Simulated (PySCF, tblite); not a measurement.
# C₂H₈AlNSSi: geometry, infrared bands and NMR shifts

What infrared bands and NMR shifts should C₂H₈AlNSSi (`[AlH3-][N+]#CCS[SiH3]`) show?

Computed with tblite 0.8.0 and PySCF 2.14.0, with density-fitted response routines of our own, on a single molecule in the gas phase. Atoms are numbered from 0 throughout.

## Step 1: The starting structure

14 atoms, charge 0, multiplicity 1; geometry from: force field or distance geometry start.

Bonds of the start (Å): Al0–N1 1.88, N1–C2 1.16, C2–C3 1.46, C3–S4 1.79, S4–Si5 2.14, Al0–H6 1.59, Al0–H7 1.59, Al0–H8 1.60, C3–H9 1.12, C3–H10 1.12, Si5–H11 1.48, Si5–H12 1.48, Si5–H13 1.50.

## Step 2: Optimising the geometry with GFN2-xTB

Job settings and geometry (Å):

```
{"job": {"kind": "relax", "xc": "GFN2-xTB", "basis": "xTB"}, "charge": 0, "multiplicity": 1}
Al    -3.114500    -0.094500     0.060200
N     -1.438700     0.718300    -0.228700
C     -0.390000     1.198000    -0.388200
C      0.895400     1.847500    -0.623200
S      2.033900     1.325700     0.661300
Si     2.552900    -0.752500     0.572400
H     -3.282700    -1.437800    -0.782500
H     -3.224600    -0.434200     1.605900
H     -4.236500     0.977900    -0.334600
H      0.733500     2.957800    -0.543500
H      1.262700     1.602200    -1.652800
H      2.438700    -1.251700    -0.816300
H      1.761100    -1.577700     1.518600
H      4.008200    -0.799600     0.929100
```

The run is started by

```bash
$ OMP_NUM_THREADS=1 python probes_run.py task.json out
```

This one command runs all jobs of the session in turn.

Standard output:

```text
step      E/eV     max force
  0    -471.12525    2.630
  1    -471.32269    3.869
  2    -471.36985    5.563
  3    -471.52094    0.619
  4    -471.54797    0.484
  5    -471.59380    0.522
  6    -471.60418    0.369
  7    -471.61586    0.346
  8    -471.62518    0.417
  9    -471.63535    0.382
 10    -471.64290    0.217
 11    -471.64977    0.225
 12    -471.65829    0.380
 13    -471.66819    0.491
 14    -471.67649    0.356
 15    -471.68136    0.156
 16    -471.68397    0.127
 17    -471.68628    0.165
 18    -471.68974    0.158
 19    -471.69406    0.160
 20    -471.69795    0.171
 21    -471.70051    0.140
 22    -471.70239    0.107
 23    -471.70437    0.116
 24    -471.70678    0.180
 25    -471.70939    0.203
 26    -471.71187    0.155
 27    -471.71402    0.120
 28    -471.71598    0.127
 29    -471.71812    0.166
 30    -471.72042    0.209
 31    -471.72229    0.163
 32    -471.72335    0.073
 33    -471.72387    0.056
 34    -471.72426    0.067
 35    -471.72473    0.091
 36    -471.72526    0.085
 37    -471.72581    0.076
 38    -471.72645    0.090
 39    -471.72742    0.122
 40    -471.72883    0.134
 41    -471.73044    0.136
 42    -471.73177    0.092
 43    -471.73273    0.074
 44    -471.73356    0.083
 45    -471.73453    0.105
 46    -471.73554    0.088
 47    -471.73645    0.083
 48    -471.73742    0.080
 49    -471.73874    0.102
 50    -471.74032    0.120
 51    -471.74180    0.113
 52    -471.74299    0.093
 53    -471.74393    0.093
 54    -471.74494    0.090
 55    -471.74624    0.104
 56    -471.74782    0.156
 57    -471.74956    0.130
 58    -471.75097    0.258
 59    -471.75296    0.136
 60    -471.75555    0.221
 61    -471.75675    0.099
 62    -471.75775    0.074
 63    -471.75856    0.089
 64    -471.75930    0.094
 65    -471.76024    0.114
 66    -471.76139    0.110
 67    -471.76248    0.102
 68    -471.76311    0.074
 69    -471.76337    0.043
 70    -471.76358    0.052
 71    -471.76385    0.053
 72    -471.76423    0.047
 73    -471.76445    0.035
 74    -471.76461    0.030
 75    -471.76476    0.037
 76    -471.76497    0.047
 77    -471.76529    0.074
 78    -471.76572    0.100
 79    -471.76626    0.106
 80    -471.76691    0.095
 81    -471.76770    0.096
 82    -471.76858    0.121
 83    -471.76947    0.128
 84    -471.77029    0.100
 85    -471.77118    0.101
 86    -471.77258    0.199
 87    -471.77494    0.391
 88    -471.77823    0.569
 89    -471.78227    0.525
 90    -471.78525    0.278
 91    -471.78378    0.374
 92    -471.78707    0.085
 93    -471.78762    0.068
 94    -471.78886    0.061
 95    -471.78942    0.091
 96    -471.79053    0.124
 97    -471.79185    0.143
 98    -471.79334    0.172
 99    -471.79436    0.063
100    -471.79475    0.079
101    -471.79520    0.060
102    -471.79588    0.131
103    -471.79671    0.167
104    -471.79791    0.178
105    -471.79926    0.134
106    -471.80053    0.060
107    -471.80137    0.049
108    -471.80179    0.047
109    -471.80199    0.044
110    -471.80218    0.036
111    -471.80240    0.042
112    -471.80266    0.054
113    -471.80300    0.085
114    -471.80362    0.124
115    -471.80482    0.143
116    -471.80663    0.209
117    -471.80858    0.266
118    -471.81066    0.138
119    -471.81223    0.122
120    -471.81362    0.119
121    -471.81568    0.308
122    -471.81808    0.224
123    -471.82159    0.119
124    -471.82391    0.095
125    -471.82642    0.100
126    -471.82870    0.103
127    -471.83206    0.134
128    -471.83698    0.168
129    -471.84317    0.181
130    -471.84272    0.477
131    -471.84625    0.388
132    -471.84518    0.207
133    -471.84926    0.104
134    -471.84998    0.075
135    -471.85088    0.073
136    -471.85264    0.138
137    -471.85384    0.090
138    -471.85607    0.108
139    -471.85920    0.131
140    -471.86185    0.154
141    -471.86410    0.226
142    -471.86644    0.133
143    -471.86900    0.252
144    -471.87239    0.215
145    -471.87412    0.089
146    -471.87533    0.165
147    -471.87608    0.076
148    -471.87726    0.165
149    -471.87842    0.112
150    -471.87952    0.154
151    -471.88042    0.099
152    -471.88133    0.155
153    -471.88209    0.136
154    -471.88236    0.094
155    -471.88291    0.067
156    -471.88322    0.116
157    -471.88388    0.141
158    -471.88443    0.104
159    -471.88525    0.086
160    -471.88615    0.062
161    -471.88688    0.051
162    -471.88726    0.038
163    -471.88749    0.031
164    -471.88772    0.029
165    -471.88793    0.044
166    -471.88814    0.039
167    -471.88841    0.045
168    -471.88884    0.052
169    -471.88951    0.066
170    -471.89035    0.106
171    -471.89120    0.119
172    -471.89201    0.087
173    -471.89278    0.082
174    -471.89358    0.068
175    -471.89432    0.071
176    -471.89448    0.229
177    -471.89541    0.056
178    -471.89576    0.042
179    -471.89602    0.034
180    -471.89614    0.021
181    -471.89627    0.021
182    -471.89637    0.035
183    -471.89645    0.021
184    -471.89650    0.022
185    -471.89654    0.008
```

Along the way: (not every step is listed)

```
step  energy from step 0 (eV)  largest force (eV/Å)
   0                   0.0000                2.6297
   1                  -0.1974                3.8686
   2                  -0.2446                5.5626
   3                  -0.3957                0.6185
   4                  -0.4227                0.4845
   5                  -0.4685                0.5222
   6                  -0.4789                0.3694
   7                  -0.4906                0.3457
   8                  -0.4999                0.4172
  25                  -0.5841                0.2028
  42                  -0.6065                0.0918
  59                  -0.6277                0.1360
  76                  -0.6397                0.0465
  93                  -0.6624                0.0682
 110                  -0.6769                0.0361
 127                  -0.7068                0.1335
 144                  -0.7471                0.2149
 161                  -0.7616                0.0509
 178                  -0.7705                0.0418
 180                  -0.7709                0.0208
 181                  -0.7710                0.0211
 182                  -0.7711                0.0351
 183                  -0.7712                0.0215
 184                  -0.7713                0.0223
 185                  -0.7713                0.0083
```

Distances of close pairs at the start and the end, largest changes first:

```
   bond  before (Å)  after (Å)  change (Å)
 Al0–N1       1.885      1.993      +0.108
  C3–S4       1.794      1.847      +0.053
 Al0–H8       1.601      1.555      -0.047
Si5–H13       1.499      1.455      -0.045
  C2–C3       1.459      1.416      -0.044
 S4–Si5       2.144      2.181      +0.037
  C3–H9       1.125      1.091      -0.034
Si5–H12       1.484      1.452      -0.032
```

The next job starts from the end point, and lists it.

## Step 3: Harmonic vibrations with GFN2-xTB

Job settings and geometry (Å):

```
{"job": {"kind": "ir", "xc": "GFN2-xTB", "basis": "xTB"}, "charge": 0, "multiplicity": 1}
Al    -2.429229    -0.426174     0.231399
N     -1.437132     1.262298    -0.137312
C     -0.383626     1.638483    -0.402325
C      0.952980     2.027173    -0.659576
S      2.011922     1.302310     0.668628
Si     1.622544    -0.833052     0.454984
H     -1.617715    -1.316766    -0.803270
H     -1.997729    -0.576372     1.739567
H     -3.896828    -0.042704    -0.109603
H      1.080495     3.108802    -0.598776
H      1.282560     1.659326    -1.633047
H      1.797090    -1.069461    -0.975800
H      0.287274    -1.087870     0.965616
H      2.726716    -1.366441     1.237349
```

Standard output:

```text
mode    cm-1     km/mol
  1      30.6      5.28
  2      51.7      5.65
  3      81.4      1.76
  4     127.5      3.69
  5     136.5      2.57
  6     185.3      5.21
  7     227.4      1.56
  8     307.0      1.28
  9     368.7     26.10
 10     369.5      3.34
 11     390.9     13.51
 12     461.1     41.06
 13     480.5      2.65
 14     543.1     58.46
 15     567.0     56.54
 16     685.1     17.73
 17     723.5    147.47
 18     739.0    250.41
 19     746.0    351.56
 20     774.1    883.16
 21     785.2    348.99
 22     798.4    145.52
 23     821.3      1.83
 24    1018.9      1.29
 25    1050.0      2.24
 26    1147.6      8.25
 27    1359.0     24.12
 28    1581.6    338.42
 29    1637.0    224.85
 30    1744.7    391.38
 31    2293.0    193.24
 32    2341.4    188.62
 33    2352.6    105.54
 34    2364.6    325.42
 35    2955.5      0.82
 36    2982.9      9.62
```

Which atoms move in the most intense modes:

```
cm⁻¹  km/mol                         atoms
 739   250.4            H12 42 %, H13 20 %
 746   351.6            H13 42 %, H11 25 %
 774   883.2  H11 24 %, H13 23 %, H12 19 %
 785   349.0              H7 61 %, H8 24 %
1582   338.4                       H6 94 %
1637   224.8                       H7 94 %
1745   391.4                       H8 96 %
2365   325.4            H12 76 %, H13 13 %
```

## Step 4: NMR shieldings: PBE0/pcSseg-1

Same as in step 3 but for these lines:

```diff
@@ -1,2 +1,2 @@
-{"job": {"kind": "ir", "xc": "GFN2-xTB", "basis": "xTB"}, "charge": 0, "multiplicity": 1}
+{"job": {"kind": "nmr", "xc": "PBE0", "basis": "pcSseg-1"}, "charge": 0, "multiplicity": 1}
 Al    -2.429229    -0.426174     0.231399
```

Level: GIAO PBE0/pcSseg-1 NMR shielding, non-relativistic, gas phase.

Standard output:

```text
coarse grid: 13072 points
cycle   1  E = -1065.1723841263  dE =  3.920e-01  |g| = 4.412e-01  |ddm| = 3.375e+00
cycle   2  E = -1065.0181796678  dE =  1.542e-01  |g| = 9.771e-01  |ddm| = 1.099e+00
cycle   3  E = -1065.2275566830  dE = -2.094e-01  |g| = 9.081e-02  |ddm| = 6.120e-01
cycle   4  E = -1065.2292741429  dE = -1.717e-03  |g| = 4.639e-02  |ddm| = 1.562e-01
cycle   5  E = -1065.2298156274  dE = -5.415e-04  |g| = 6.875e-03  |ddm| = 5.614e-02
cycle   6  E = -1065.2298258235  dE = -1.020e-05  |g| = 2.221e-03  |ddm| = 8.644e-03
cycle   7  E = -1065.2298270495  dE = -1.226e-06  |g| = 6.192e-04  |ddm| = 2.815e-03
final grid: 111952 points
cycle   8  E = -1065.2650825975  dE = -1.669e-05  |g| = 6.020e-03  |ddm| = 2.447e-02
cycle   9  E = -1065.2650769949  dE =  5.603e-06  |g| = 7.509e-03  |ddm| = 1.276e-02
cycle  10  E = -1065.2650914685  dE = -1.447e-05  |g| = 5.477e-04  |ddm| = 7.838e-03
cycle  11  E = -1065.2650915171  dE = -4.860e-08  |g| = 3.742e-04  |ddm| = 7.641e-04
cycle  12  E = -1065.2650915462  dE = -2.904e-08  |g| = 6.140e-05  |ddm| = 2.393e-04
cycle  13  E = -1065.2650915470  dE = -8.715e-10  |g| = 1.336e-05  |ddm| = 7.436e-05
converged SCF energy = -1065.2650915470

GIAO shielding tensors (ppm)
atom      isotropic    diamagn.    paramagn.     s11        s22        s33       span
  0 Al     429.495     795.576    -366.081    415.021    424.710    448.754     33.733
  1 N       15.817     336.535    -320.719   -124.983   -102.637    275.070    400.053
  2 C       52.309     270.051    -217.742    -70.205    -52.122    279.253    349.458
  3 C      171.374     253.564     -82.190    162.741    170.986    180.395     17.653
  4 S      585.266    1057.617    -472.351    394.710    475.979    885.109    490.398
  5 Si     396.977     880.246    -483.269    363.971    396.236    430.725     66.754
  6 H       27.289      30.934      -3.645     24.452     27.857     29.559      5.107
  7 H       27.242      29.926      -2.684     24.483     27.068     30.175      5.692
  8 H       27.928      29.204      -1.276     24.787     26.081     32.915      8.128
  9 H       28.377      27.292       1.086     22.432     26.068     36.631     14.198
 10 H       28.363      30.070      -1.707     23.039     26.605     35.446     12.406
 11 H       26.915      30.319      -3.404     23.721     24.993     32.032      8.311
 12 H       25.476      30.944      -5.469     21.029     24.002     31.396     10.367
 13 H       26.975      28.970      -1.995     23.271     24.825     32.829      9.558
```

It took 26 s on 1 thread of Arm Neoverse V1, shared host; peak memory 0.74 GiB.

Shifts follow as δ = σ(reference) − σ, with reference shieldings (ppm) from runs at the same level and on the same kind of geometry: 1H TMS 31.72, 13C TMS 186.9, 29Si TMS 349.2, 15N NH3 267.7, 33S CS2 504, 27Al AlH4- 490.0. The references are single molecules in the gas phase, so shifts against H2O, NH3, PH3, H3PO4 or CFCl3 are not on the usual liquid scales and can be off by tens of ppm. Shifts against hydride references such as AlH4− lie on their own scale. Atoms listed in one row are averaged.

```
        atoms                                         environment  σ (ppm)  δ (ppm)
           C2                               nitrilium-type carbon     52.3    134.6
           C3                 sp3 CH2 bonded to S, α to a nitrile    171.4     15.6
H11, H12, H13                   hydrogen on a silicon bonded to S    26.46     5.26
   H6, H7, H8                hydrogen on an aluminium bonded to N    27.49     4.23
      H9, H10  hydrogen on an sp3 CH2 bonded to S, α to a nitrile    28.37     3.35
          Al0                          aluminium bonded to N, 3 H    429.5     60.5
           N1                    donor nitrogen of a Lewis adduct     15.8    251.9
           S4                              sulfur bonded to C, Si      585      -82
          Si5                            silicon bonded to S, 3 H    397.0    -47.8
```

The run also stored atomic charges by several schemes (e):

```
atoms  Mulliken    IAO  Hirshfeld  ESP fit
  Al0      0.66   0.43       0.29     0.73
   N1     -0.44  -0.18      -0.08    -0.32
   C2      0.33   0.26       0.18     0.48
   C3     -0.28  -0.38      -0.04    -0.55
   S4     -0.24  -0.15      -0.06    -0.21
  Si5      0.47   0.56       0.32     0.35
```

Mayer bond orders: Al0–N1 0.35, N1–C2 2.64, C2–C3 1.04, C3–S4 0.99, S4–Si5 0.86.

## Step 5: Summary of results

| quantity | value |
| --- | --- |
| strongest single infrared mode (GFN2-xTB) | 774 cm⁻¹, 883 km/mol |
| zero-point energy (GFN2-xTB) | 50.4 kcal/mol |
| 13C shifts against TMS (PBE0/pcSseg-1) | 134.6, 15.6 ppm |
| 1H shifts against TMS (PBE0/pcSseg-1, means over atoms taken as alike) | 5.26, 4.23, 3.35 ppm |
| 27Al shifts against AlH4- (PBE0/pcSseg-1) | 60.5 ppm |
| 15N shifts against NH3 (PBE0/pcSseg-1) | 251.9 ppm |
| 33S shifts against CS2 (PBE0/pcSseg-1) | -82 ppm |
| 29Si shifts against TMS (PBE0/pcSseg-1) | -47.8 ppm |

**Reading.** Over 185 steps the energy fell by 0.771 eV; of the close pairs, Al0–N1 changed most, 1.885 to 1.993 Å. No mode is imaginary among the 36: a minimum at this level. The strongest single mode, at 774 cm⁻¹, is spread over several atoms, H11, H13, H12 among them. Unscaled tight-binding wavenumbers are off by several per cent, some by more. Its intensities can rank the bands wrongly. At PBE0/pcSseg-1: The widest tensor belongs to S4: span 490 ppm, with a paramagnetic part of -472 ppm.
